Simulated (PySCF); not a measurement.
**RbMg: spin, charge, geometry and surroundings**

One physical setting of the base script is moved in each run, with the edits that it forces.

Program: PySCF 2.14.0. Level of theory: each script names its method and basis. These are calculated values, not measurements.

### Step 1. Starting geometry

RbMg: 2 atoms, charge 0, spin multiplicity 2.

Bond lengths: Rb1–Mg2 3.074 Å.

### Step 2. The run that the others are compared with

input.py

```python
from pyscf import gto, scf, mp

mol = gto.M(
    atom='Rb 0 0 0; Mg 0 0 3.074',
    basis='ano-rcc-vdzp',
    charge=0,
    spin=1,
    verbose=3,
)
mf = scf.UHF(mol)
mf = mf.sfx2c1e()
mf.kernel()
mp.MP2(mf, frozen=10).kernel()
mf.dip_moment()
print('orbital energies (hartree):', [e[max(0, n-3):n+3].round(4) for e, n in zip(mf.mo_energy, mol.nelec)])
```

The run is started by

```
$ python input.py
```

Its log is not repeated here.

It gives: E(SCF) = -3178.964101 Eh, E(MP2) − E(SCF) = -0.35210 Eh, ⟨S²⟩ = 0.802, μ = 2.62 D (of the SCF density).

The bond length is a typed value, not an optimised one.

### Step 3. Electric field 0.2 a.u.

Edit 1 changes electric field: none → 0.2 a.u.

input.py, as its differences from that of step 2:

```diff
@@ -11,2 +11,7 @@
 mf = mf.sfx2c1e()
+field = 0.2  # electric field along z, atomic units
+h = mf.get_hcore() + field*mol.intor('int1e_r')[2]
+mf.get_hcore = lambda *args: h
+e_nuc = mol.energy_nuc() - field*mol.atom_charges() @ mol.atom_coords()[:, 2]
+mf.energy_nuc = lambda *args: e_nuc
 mf.kernel()
```

The run is started by

```
$ python input.py
```

Standard output:

```text
converged SCF energy = -3182.59101730065  <S^2> = 0.75013772  2S+1 = 2.0001377
E(UMP2) = -3182.91218019543  E_corr = -0.321162894782425
E(SCS-UMP2) = -3182.89249628894  E_corr = -0.301478988291504
Dipole moment(X, Y, Z, Debye):  0.00000, -0.00000, 58.63550
orbital energies (hartree): [array([-0.919 , -0.918 , -0.2023, -0.0971,  0.0539,  0.3953]), array([-0.9231, -0.9187, -0.9144, -0.0886, -0.0722,  0.0685])]
```

Run time: 7 s. Hardware: 1 thread, shared host.

The electric field (0.2 a.u.) is unsound on purpose, so the numbers below don't describe RbMg as the base run means it. Result: E(SCF) = -3182.591017 Eh, E(MP2) − E(SCF) = -0.32116 Eh, ⟨S²⟩ = 0.750, μ = 58.64 D (of the SCF density).

### Step 4. Quartet

Edit 2 changes spin (2S): 1 → 3.

input.py, as its differences from that of step 2:

```diff
@@ -6,3 +6,3 @@
     charge=0,
-    spin=1,
+    spin=3,
     verbose=3,
```

The run is started by

```
$ python input.py
```

Standard output:

```text
converged SCF energy = -3178.90163028215  <S^2> = 3.750389  2S+1 = 4.0001945
E(UMP2) = -3179.23487322758  E_corr = -0.333242945433934
E(SCS-UMP2) = -3179.21146239845  E_corr = -0.309832116302813
Dipole moment(X, Y, Z, Debye):  0.00000,  0.00000, -2.69566
orbital energies (hartree): [array([-0.3525, -0.1827, -0.1456, -0.0024,  0.0141,  0.03  ]), array([-0.835 , -0.8302, -0.8281, -0.0096,  0.0255,  0.032 ])]
```

It took 7 s on 1 thread, shared host.

Result: E(SCF) = -3178.901630 Eh (+1.6999 eV), E(MP2) − E(SCF) = -0.33324 Eh, ⟨S²⟩ = 3.750, μ = 2.70 D (reversed against the base) (of the SCF density).

This is not the lowest spin state: the same input with spin=1 ends 1.70 eV lower.

### Step 5. Bond 2.459 Å

Edit 3 changes bond length: 3.074 Å → 2.459 Å.

input.py, as its differences from that of step 2:

```diff
@@ -3,3 +3,3 @@
 mol = gto.M(
-    atom='Rb 0 0 0; Mg 0 0 3.074',
+    atom='Rb 0 0 0; Mg 0 0 2.459',
     basis='ano-rcc-vdzp',
```

The run is started by

```
$ python input.py
```

Standard output:

```text
converged SCF energy = -3178.89799092605  <S^2> = 0.77335808  2S+1 = 2.0232232
E(UMP2) = -3179.25721958807  E_corr = -0.359228662025385
E(SCS-UMP2) = -3179.23594953518  E_corr = -0.337958609137407
Dipole moment(X, Y, Z, Debye): -0.00000,  0.00000,  3.10366
orbital energies (hartree): [array([-0.843 , -0.2874, -0.1339,  0.0026,  0.0026,  0.0498]), array([-0.8418, -0.8418, -0.2766,  0.0156,  0.0156,  0.0302])]
```

Wall time 7.3 s (1 thread, shared host).

Outcome: E(SCF) = -3178.897991 Eh (+1.7990 eV), E(MP2) − E(SCF) = -0.35923 Eh, ⟨S²⟩ = 0.773, μ = 3.10 D (of the SCF density).

### Step 6. Bond 9.222 Å

Edit 4 changes bond length: 3.074 Å → 9.222 Å.

input.py, as its differences from that of step 2:

```diff
@@ -3,3 +3,3 @@
 mol = gto.M(
-    atom='Rb 0 0 0; Mg 0 0 3.074',
+    atom='Rb 0 0 0; Mg 0 0 9.222',
     basis='ano-rcc-vdzp',
```

The run is started by

```
$ python input.py
```

Standard output:

```text
converged SCF energy = -3178.99248921705  <S^2> = 0.75023475  2S+1 = 2.0002347
E(UMP2) = -3179.33410277579  E_corr = -0.341613558739648
E(SCS-UMP2) = -3179.31482321352  E_corr = -0.322333996470067
Dipole moment(X, Y, Z, Debye):  0.00000, -0.00000,  0.01025
orbital energies (hartree): [array([-0.8081, -0.2516, -0.1401,  0.0177,  0.0179,  0.0179]), array([-0.8061, -0.8061, -0.2516,  0.0221,  0.0436,  0.0446])]
```

It took 5.8 s on 1 thread, shared host.

Result: E(SCF) = -3178.992489 Eh (-0.7725 eV), E(MP2) − E(SCF) = -0.34161 Eh, ⟨S²⟩ = 0.750, μ = 0.01 D (of the SCF density).

### Step 7. Comparison

```tsv
run	E(SCF) (hartree)	from base (eV)	gap, α spin (eV)	dipole (D)	after the SCF
base	-3178.964101	0	3.84	2.62	MP2 correlation -9.581 eV
electric field 0.2 a.u. (unsound)	-3182.591017	not comparable	2.86	58.64	MP2 correlation -8.739 eV
quartet	-3178.901630	+1.6999	3.90	2.70	MP2 correlation -9.068 eV
bond 2.459 Å	-3178.897991	+1.7990	3.71	3.10	MP2 correlation -9.775 eV
bond 9.222 Å	-3178.992489	-0.7725	4.29	0.01	MP2 correlation -9.296 eV
```

What this shows: Of the runs whose energies can be compared, “bond 2.459 Å” moves the SCF energy most (+1.799 eV). The quartet solution found lies 1.70 eV above the base doublet at this geometry and level. Rows marked unsound come from settings spoiled on purpose.
